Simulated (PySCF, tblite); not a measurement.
# C₂H₁₁GeNSi: geometry, infrared bands and NMR shifts

What infrared bands and NMR shifts should C₂H₁₁GeNSi (`C[CH2][Ge@@H]([NH2])[SiH3]`) show?

Programs: tblite 0.8.0 and PySCF 2.14.0, with density-fitted response routines of our own. Each step states its level of theory. These are calculated values for one molecule in the gas phase, unless marked as measured. Atoms count from 0, in the outputs and in this text.

## (1) Starting geometry

16 atoms, charge 0, multiplicity 1; geometry from: force field or distance geometry start.

Bonds of the start (Å): C0–C1 1.48, C1–Ge2 1.94, Ge2–N3 1.85, Ge2–Si4 2.32, C0–H5 1.10, C0–H6 1.12, C0–H7 1.13, C1–H8 1.12, C1–H9 1.12, Ge2–H10 1.55, N3–H11 1.05, N3–H12 1.03, Si4–H13 1.48, Si4–H14 1.47, Si4–H15 1.46.

## (2) Relaxing the molecule with GFN2-xTB

The job: settings as JSON, then the geometry in Å.

```
{"job": {"kind": "relax", "xc": "GFN2-xTB", "basis": "xTB"}, "charge": 0, "multiplicity": 1}
C     -1.930400     0.547600     0.169200
C     -1.140200    -0.241400     1.139600
Ge     0.699000    -0.570100     0.607700
N      0.862300    -1.838400    -0.727900
Si     1.791200     1.387100     0.015800
H     -1.342500     1.107100    -0.565900
H     -2.717500    -0.093600    -0.302600
H     -2.503900     1.322700     0.754800
H     -1.093500     0.199500     2.169600
H     -1.613400    -1.250200     1.290700
H      1.445200    -1.108000     1.853800
H      1.368300    -2.672900    -0.342700
H     -0.019900    -2.076000    -1.197000
H      3.237800     1.077800     0.130800
H      1.457900     2.509300     0.900100
H      1.491700     1.708400    -1.372400
```

Run with:

```console
OMP_NUM_THREADS=1 python probes_run.py task.json out
```

This one command runs all jobs of the session in turn.

What it wrote:

```text
step      E/eV     max force
  0    -447.48410    2.523
  1    -447.66687    0.642
  2    -447.70533    0.440
  3    -447.74821    0.370
  4    -447.76671    0.340
  5    -447.77818    0.263
  6    -447.78909    0.302
  7    -447.80066    0.322
  8    -447.81048    0.333
  9    -447.81678    0.243
 10    -447.82033    0.122
 11    -447.82264    0.148
 12    -447.82460    0.151
 13    -447.82620    0.155
 14    -447.82735    0.103
 15    -447.82839    0.106
 16    -447.82962    0.114
 17    -447.83097    0.136
 18    -447.83220    0.120
 19    -447.83323    0.079
 20    -447.83440    0.116
 21    -447.83616    0.144
 22    -447.83867    0.197
 23    -447.84157    0.176
 24    -447.84454    0.120
 25    -447.84795    0.161
 26    -447.85257    0.237
 27    -447.86013    0.355
 28    -447.87005    0.376
 29    -447.87930    0.229
 30    -447.88653    0.297
 31    -447.86905    0.657
 32    -447.89523    0.221
 33    -447.89961    0.178
 34    -447.91336    0.268
 35    -447.91779    0.164
 36    -447.92465    0.168
 37    -447.93182    0.153
 38    -447.93737    0.123
 39    -447.93992    0.144
 40    -447.94118    0.121
 41    -447.94284    0.109
 42    -447.94474    0.090
 43    -447.94741    0.077
 44    -447.95070    0.122
 45    -447.95329    0.137
 46    -447.95542    0.110
 47    -447.95781    0.097
 48    -447.96003    0.101
 49    -447.96242    0.144
 50    -447.96434    0.116
 51    -447.96605    0.149
 52    -447.96786    0.121
 53    -447.97044    0.120
 54    -447.97183    0.127
 55    -447.97353    0.089
 56    -447.97486    0.083
 57    -447.97631    0.074
 58    -447.97755    0.083
 59    -447.97845    0.087
 60    -447.97957    0.141
 61    -447.98070    0.111
 62    -447.98339    0.102
 63    -447.98423    0.093
 64    -447.98561    0.089
 65    -447.98651    0.056
 66    -447.98686    0.038
 67    -447.98714    0.040
 68    -447.98738    0.036
 69    -447.98764    0.040
 70    -447.98791    0.038
 71    -447.98817    0.046
 72    -447.98842    0.051
 73    -447.98864    0.044
 74    -447.98886    0.062
 75    -447.98913    0.050
 76    -447.98955    0.053
 77    -447.99012    0.060
 78    -447.99063    0.060
 79    -447.99094    0.035
 80    -447.99106    0.030
 81    -447.99115    0.030
 82    -447.99126    0.039
 83    -447.99155    0.044
 84    -447.99176    0.040
 85    -447.99190    0.030
 86    -447.99199    0.025
 87    -447.99207    0.019
 88    -447.99216    0.023
 89    -447.99224    0.029
 90    -447.99231    0.026
 91    -447.99237    0.017
 92    -447.99241    0.017
 93    -447.99245    0.017
 94    -447.99250    0.024
 95    -447.99256    0.027
 96    -447.99261    0.020
 97    -447.99263    0.013
 98    -447.99265    0.011
 99    -447.99265    0.012
100    -447.99267    0.013
101    -447.99268    0.014
102    -447.99270    0.015
103    -447.99271    0.009
```

The steps of the relaxation: (not every step is listed)

| step | energy from step 0 (eV) | largest force (eV/Å) |
| --- | --- | --- |
| 0 | 0.0000 | 2.5233 |
| 1 | -0.1828 | 0.6424 |
| 2 | -0.2212 | 0.4395 |
| 3 | -0.2641 | 0.3704 |
| 4 | -0.2826 | 0.3401 |
| 5 | -0.2941 | 0.2626 |
| 6 | -0.3050 | 0.3020 |
| 7 | -0.3166 | 0.3224 |
| 8 | -0.3264 | 0.3327 |
| 17 | -0.3469 | 0.1359 |
| 26 | -0.3685 | 0.2367 |
| 35 | -0.4337 | 0.1638 |
| 44 | -0.4666 | 0.1222 |
| 53 | -0.4863 | 0.1204 |
| 62 | -0.4993 | 0.1021 |
| 71 | -0.5041 | 0.0456 |
| 80 | -0.5070 | 0.0299 |
| 89 | -0.5081 | 0.0291 |
| 98 | -0.5086 | 0.0107 |
| 99 | -0.5086 | 0.0120 |
| 100 | -0.5086 | 0.0128 |
| 101 | -0.5086 | 0.0136 |
| 102 | -0.5086 | 0.0152 |
| 103 | -0.5086 | 0.0095 |

Distances of close pairs at the start and the end, largest changes first:

| bond | before (Å) | after (Å) | change (Å) |
| --- | --- | --- | --- |
| C1–Ge2 | 1.943 | 2.015 | +0.072 |
| C0–C1 | 1.479 | 1.522 | +0.042 |
| N3–H11 | 1.049 | 1.011 | -0.038 |
| C0–H7 | 1.128 | 1.090 | -0.038 |
| C1–H9 | 1.124 | 1.092 | -0.032 |
| C1–H8 | 1.121 | 1.090 | -0.031 |
| C0–H6 | 1.119 | 1.090 | -0.030 |
| Ge2–Si4 | 2.318 | 2.345 | +0.027 |

The end geometry stands in the next job.

## (3) Infrared spectrum with GFN2-xTB

The job: settings as JSON, then the geometry in Å.

```
{"job": {"kind": "ir", "xc": "GFN2-xTB", "basis": "xTB"}, "charge": 0, "multiplicity": 1}
C     -1.951911     0.482870     0.240045
C     -1.139716    -0.231499     1.310376
Ge     0.758881    -0.566074     0.725449
N      0.870697    -1.858481    -0.569736
Si     1.878119     1.327815    -0.086122
H     -1.490954     1.436422    -0.017406
H     -2.007540    -0.119811    -0.666337
H     -2.969375     0.676903     0.578634
H     -1.127209     0.368633     2.220416
H     -1.616872    -1.179797     1.566309
H      1.424326    -1.284101     1.896467
H      0.435106    -2.746149    -0.360259
H      0.583500    -1.588338    -1.500093
H      3.331127     1.193547    -0.006219
H      1.492120     2.516629     0.678226
H      1.522101     1.580375    -1.486192
```

What it wrote:

```text
mode    cm-1     km/mol
  1      40.7      0.07
  2      50.9      0.16
  3      88.8      0.68
  4     122.1      2.33
  5     153.3      7.24
  6     194.0     29.92
  7     231.3      4.15
  8     257.2     14.55
  9     361.5      0.66
 10     453.1     19.32
 11     465.0     31.27
 12     510.0     10.46
 13     529.1    221.49
 14     603.4    204.35
 15     644.3     79.72
 16     678.1    190.33
 17     701.8    124.72
 18     779.4    494.42
 19     789.9    149.08
 20     791.4    182.22
 21     817.1     32.75
 22     951.5      8.48
 23    1000.8      6.08
 24    1068.2      4.85
 25    1233.8      5.21
 26    1248.5      3.49
 27    1416.4      0.88
 28    1474.7      0.18
 29    1504.2      1.80
 30    1510.3      3.13
 31    1513.6     24.90
 32    1819.0    590.72
 33    2226.3    286.21
 34    2239.6    298.47
 35    2270.6    309.55
 36    2948.5     49.37
 37    2975.1     28.55
 38    2996.2     66.41
 39    2996.8     65.39
 40    3008.5     30.81
 41    3418.8      1.55
 42    3442.8      8.14
```

The strongest bands and the atoms that carry them (share of the mass-weighted mode):

```
cm⁻¹  km/mol                                   atoms
 529   221.5             N3 45 %, H12 21 %, H11 18 %
 603   204.3             H10 59 %, H12 15 %, N3 10 %
 678   190.3                      H10 60 %, H11 21 %
 779   494.4  H13 23 %, H15 21 %, H14 19 %, H10 10 %
1819   590.7                                H10 99 %
2226   286.2                                H15 97 %
2240   298.5                                H14 96 %
2271   309.6                                H13 96 %
```

## (4) Nuclear shieldings: PBE0/pcSseg-1

Same as in step 3 but for these lines:

```diff
@@ -1,2 +1,2 @@
-{"job": {"kind": "ir", "xc": "GFN2-xTB", "basis": "xTB"}, "charge": 0, "multiplicity": 1}
+{"job": {"kind": "nmr", "xc": "PBE0", "basis": "pcSseg-1"}, "charge": 0, "multiplicity": 1}
 C     -1.951911     0.482870     0.240045
```

Method: GIAO PBE0/pcSseg-1 NMR shielding, non-relativistic, gas phase.

What it wrote:

```text
coarse grid: 56504 points
cycle   1  E = -2503.1923146465  dE = -5.811e-01  |g| = 9.657e-01  |ddm| = 3.508e+00
cycle   2  E = -2503.1247774489  dE =  6.754e-02  |g| = 1.082e+00  |ddm| = 1.154e+00
cycle   3  E = -2503.2844996942  dE = -1.597e-01  |g| = 1.296e-01  |ddm| = 7.682e-01
cycle   4  E = -2503.2876274836  dE = -3.128e-03  |g| = 5.336e-02  |ddm| = 1.276e-01
cycle   5  E = -2503.2881430492  dE = -5.156e-04  |g| = 8.863e-03  |ddm| = 4.604e-02
cycle   6  E = -2503.2881626009  dE = -1.955e-05  |g| = 2.251e-03  |ddm| = 1.120e-02
cycle   7  E = -2503.2881637434  dE = -1.143e-06  |g| = 5.931e-04  |ddm| = 2.360e-03
final grid: 117464 points
cycle   8  E = -2503.2881421455  dE = -1.862e-08  |g| = 6.961e-04  |ddm| = 1.814e-03
cycle   9  E = -2503.2881420790  dE =  6.645e-08  |g| = 9.081e-04  |ddm| = 1.531e-03
cycle  10  E = -2503.2881422568  dE = -1.778e-07  |g| = 6.354e-05  |ddm| = 8.160e-04
cycle  11  E = -2503.2881422578  dE = -9.841e-10  |g| = 1.789e-05  |ddm| = 8.147e-05
converged SCF energy = -2503.2881422578

GIAO shielding tensors (ppm)
atom      isotropic    diamagn.    paramagn.     s11        s22        s33       span
  0 C      174.904     248.853     -73.949    164.339    173.915    186.457     22.118
  1 C      166.544     252.363     -85.819    155.641    166.441    177.549     21.909
  2 Ge    1388.747    2757.536   -1368.789   1227.878   1429.090   1509.274    281.396
  3 N      266.510     320.597     -54.087    232.076    257.606    309.848     77.772
  4 Si     465.258     880.025    -414.766    458.709    459.212    477.854     19.144
  5 H       30.816      31.898      -1.082     25.365     30.800     36.282     10.917
  6 H       30.523      32.156      -1.633     25.805     29.838     35.925     10.121
  7 H       30.229      28.983       1.246     24.936     27.248     38.502     13.567
  8 H       30.838      31.794      -0.956     26.339     28.762     37.413     11.074
  9 H       30.745      31.839      -1.094     26.064     29.148     37.023     10.958
 10 H       26.673      29.650      -2.977     20.175     21.816     38.027     17.852
 11 H       32.215      32.283      -0.068     23.659     27.226     45.759     22.100
 12 H       31.814      33.949      -2.135     23.796     28.279     43.367     19.571
 13 H       28.188      28.022       0.166     24.289     25.537     34.738     10.448
 14 H       28.291      28.659      -0.368     24.231     26.363     34.278     10.046
 15 H       28.223      28.881      -0.658     24.544     26.451     33.674      9.130
```

It took 92 s on 1 thread of Intel Xeon at 2.50GHz, shared host; peak memory 0.73 GiB.

Shifts follow as δ = σ(reference) − σ, with reference shieldings (ppm) from runs at the same level and on the same kind of geometry: ¹H TMS 31.72, ¹³C TMS 186.9, ²⁹Si TMS 349.2, ¹⁵N NH3 267.7, ⁷³Ge GeMe4 1331. The references are single molecules in the gas phase, so shifts against H2O, NH3, PH3, H3PO4 or CFCl3 are not on the usual liquid scales and can be off by tens of ppm. Atoms listed in one row are averaged.

```
        atoms                                 environment  σ (ppm)  δ (ppm)
           C1                        sp3 CH2 bonded to Ge    166.5     20.4
           C0                               methyl carbon    174.9     12.0
          H10  hydrogen on a germanium bonded to C, N, Si    26.67     5.04
H13, H14, H15          hydrogen on a silicon bonded to Ge    28.23     3.48
   H5, H6, H7                 hydrogen on a methyl carbon    30.52     1.19
           H9         hydrogen on an sp3 CH2 bonded to Ge    30.74     0.97
           H8         hydrogen on an sp3 CH2 bonded to Ge    30.84     0.88
     H11, H12         hydrogen on a nitrogen bonded to Ge    32.01    -0.30
          Ge2             germanium bonded to C, N, Si, H     1389      -58
           N3                  nitrogen bonded to Ge, 2 H    266.5      1.2
          Si4                   silicon bonded to Ge, 3 H    465.3   -116.1
```

The run also stored atomic charges by several schemes (e):

```
atoms  Mulliken    IAO  Hirshfeld  ESP fit
   C0     -0.28  -0.41      -0.12    -0.07
   C1     -0.52  -0.50      -0.15    -0.14
  Ge2      0.34   0.63       0.32     0.46
   N3     -0.67  -0.80      -0.33    -0.96
  Si4      0.35   0.29       0.22     0.13
```

Mayer bond orders: C0–C1 1.03, C1–Ge2 0.90, Ge2–N3 0.94, Ge2–Si4 0.92.

Orbitals, density, ELF and potential are computed afterwards from the orbital file.

Frontier orbitals at PBE0/pcSseg-1, with the share of their density that lies nearest to each atom:

```csv
orbital,energy (eV),lies on
HOMO,-6.81,"N3 51 %; C1 16 %; H11, H12 about 6 % each"
LUMO,0.17,"Ge2 17 %; Si4 14 %; H10, H15 about 12 % each"
```

ELF in a plane through or near 5 of the atoms.

Ten even steps from '0' (0.00) to '9' (1.00):
```
0000000000000000000000000000
0000000000000000000000000000
0000000000000000000000000000
0000000000000000000000000000
0000000012210000000000000000
0000000124420029960021000000
0000001234420079994799600000
0000233321221059986999900000
0001676312143004642999800000
0001687422575201465433100000
0000354224553210233100000000
0000000000123320000000000000
0000000001467751000000000000
0000000027874563000000000000
0000000048997997100000000000
0000000015767999200000000000
0000000000112785000000000000
0000000000000000000000000000
0000000000000000000000000000
0000000000000000000000000000
```
The map spans 12.2 Å across and 10.9 Å up, centred on the molecule. Atoms in the plane (x, y in Å): C0 (1.8, 0.8), N3 (-0.7, -2.1), H5 (1.1, 1.6), H7 (2.8, 1.2), H11 (0.0, -2.8).

log10 of the density (e/Å³) in the same plane.

Ten even steps from ' ' (-4.0) to '@' (1.4):
```
                                                        
                                                        
                ......                                  
            ..::::::::::....    ....                    
          ..::----------::::::::----::::::..            
      ....::--====++++==----====++======----::..        
    ..::::--==++******++==--++**##****++++++--::        
    ..::--==++****##**++++==++**##########**==::..      
    ::--==++****####****++==++**##@@%%####++==::..      
    ..--==++++**********++++++++**####**++==--..        
    ..::--==++++++++******++++++******++==--::..        
      ..::------====++******++++++++====--::..          
        ....::----==**######**++==------::..            
            ..::==++**%%@@%%**++==--::....              
              ::--++**##%%%%##++==::..                  
              ..--==++++**##**++--::                    
                ..::--====++==--::..                    
                    ..::::::::..                        
                                                        
                                                        
```
The map spans 12.2 Å across and 10.9 Å up, centred on the molecule. Atoms in the plane (x, y in Å): C0 (1.8, 0.8), N3 (-0.7, -2.1), H5 (1.1, 1.6), H7 (2.8, 1.2), H11 (0.0, -2.8).

On the surface of density 0.002 e/bohr³ the electrostatic potential runs from -1.47 V near N3 to 1.30 V near H11.

## (5) Summary of results

| quantity | value |
| --- | --- |
| strongest single infrared mode (GFN2-xTB) | 1819 cm⁻¹, 591 km/mol |
| zero-point energy (GFN2-xTB) | 75.1 kcal/mol |
| ¹³C shifts against TMS (PBE0/pcSseg-1) | 20.4, 12.0 ppm |
| ¹H shifts against TMS (PBE0/pcSseg-1, means over atoms taken as alike) | 5.04, 3.48, 1.19, 0.97, 0.88, -0.30 ppm |
| ⁷³Ge shifts against GeMe4 (PBE0/pcSseg-1) | -58 ppm |
| ¹⁵N shifts against NH3 (PBE0/pcSseg-1) | 1.2 ppm |
| ²⁹Si shifts against TMS (PBE0/pcSseg-1) | -116.1 ppm |
| surface potential, least and greatest | -1.47 V and 1.30 V |

**Reading.** The optimisation took 103 steps and gained 0.509 eV; among the close pairs (by a distance rule), C1–Ge2 changed most, from 1.943 to 2.015 Å. All 42 modes are real, so the xTB geometry is a minimum. The strongest single mode, at 1819 cm⁻¹, moves mainly H10. Unscaled tight-binding wavenumbers are off by several per cent, some by more. Its intensities can rank the bands wrongly. At PBE0/pcSseg-1: The widest tensor belongs to Ge2: span 281 ppm, with a paramagnetic part of -1369 ppm. Spin-orbit coupling is left out, which matters for shieldings and couplings at and beside the heavy atoms.
